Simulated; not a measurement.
# Ta2SiOF2: a trial structure relaxed, part 4 of 4

Where does this trial cell of Ta2SiOF2 go when cell and atoms are let free?

DFT PBE, scalar-relativistic, plane waves, PAW.

## Step 7: Variant: preconditioner local_kerker

Contents of input.yaml:

```yaml
crystal:
  lattice:
    - [2.9662517749, 0.0, 0.0]
    - [-1.4831258875, 2.5688493911, 0.0]
    - [0.0, 0.0, 13.1865986004]
  atoms:
    - { symbol: Ta, position: [0.0, 0.0, 0.0092385219] }
    - { symbol: Ta, position: [0.3333333333, 0.6666666667, 0.8268339747] }
    - { symbol: Si, position: [0.0, 0.0, 0.4495314361] }
    - { symbol: O, position: [0.6666666667, 0.3333333333, 0.0942096053] }
    - { symbol: F, position: [0.0, 0.0, 0.7160112399] }
    - { symbol: F, position: [0.3333333333, 0.6666666667, 0.3441751921] }
basis:
  ecutwfc: 420
kpoints:
  mp_grid: { grid: [12, 12, 4] }
hamiltonian:
  xc: pbe
scf:
  occupations: { method: gaussian, width: 0.1 }
  mixing: { preconditioner: local_kerker }
output:
  forces: true
  eigenvalues: true
  stress: true
```

Command:

```bash
> dft run input.yaml --threads 1 --pin off --max-ram 2560MiB --backend cpu --events-out ev --progress --plain --runs-dir out
```

What it wrote (excerpt; [...] marks lines left out):

```text
Warning: RAYON_NUM_THREADS=1 ignored (pool sized by the plan → 1); use --threads N
[...]
Pseudopotentials: kind: paw
Pseudopotential: Ta, paw, valence charge 13, recommended cutoff 420 eV (normal), Ta.paw
Pseudopotential: Si, paw, valence charge 4, recommended cutoff 420 eV (normal), Si.paw
Pseudopotential: O, paw, valence charge 6, recommended cutoff 420 eV (normal), O.paw
Pseudopotential: F, paw, valence charge 7, recommended cutoff 420 eV (normal), F.paw
[...]
  atom   3  Si     0.00000000     0.00000000    -0.00001555
  atom   4  O     -0.00000000    -0.00000000     0.00086391
  atom   5  F      0.00000000    -0.00000000     0.00044443
  atom   6  F     -0.00000000     0.00000000    -0.00023116
[...]
--- Stress (GPa, compression-positive) ---
        0.010733       0.000000       0.000000
        0.000000       0.010733       0.000000
        0.000000       0.000000       0.047487
  P = ⅓ Tr σ = 0.0230 GPa (0.230 kbar)
--- Band table (eV; the first three rows and the last of 69) ---
[...]
```

It took 41 s on 1 thread of AMD EPYC (Zen 3), shared host; peak memory 0.46 GiB.

| run | ending | energy change | pressure (GPa) | gap (eV) | force (eV/Å) | cycles | time |
| --- | --- | --- | --- | --- | --- | --- | --- |
| step 6 | converged | 0 | 0.0 | 0.00 | 0.00 | - | 8 min |
| variant | converged | 0.0 meV/atom | 0.0 | 0.00 | 0.00 | 11 | 41 s |

The changed mixing doesn't alter the result here (within 0.5 meV/atom).

## Step 8: Summary of results

What follows sums up all 4 parts. Changes of volume or cell count from the first structure of part 1.

| quantity | value |
| --- | --- |
| symmetry at the end (tolerance 0.05 Å) | space group P3m1 (No. 156) |
| conventional cell | a = 2.966 Å, b = 2.966 Å, c = 13.187 Å, α = 90.00°, β = 90.00°, γ = 120.00° |
| volume | 16.75 Å³/atom |
| energy over the elements (uncorrected; H, N, O, F and Cl as molecules) | -1.38 eV/atom |
| gap on the mesh | none (metal) |

What this shows: The space group P3m1 (No. 156) is kept, and the volume per atom grows by 46.2 % from the first guess. It lies below the elements, which doesn't yet make it stable: competing phases were not computed in this session. No finished test with a distortion of lower symmetry is shown, so the end may be a saddle point. Spin-orbit coupling is left out for Ta. Layers here are held mostly by dispersion, which this level lacks, so their spacing and the stiffness across them are unreliable there. Other magnetic orders were not searched.
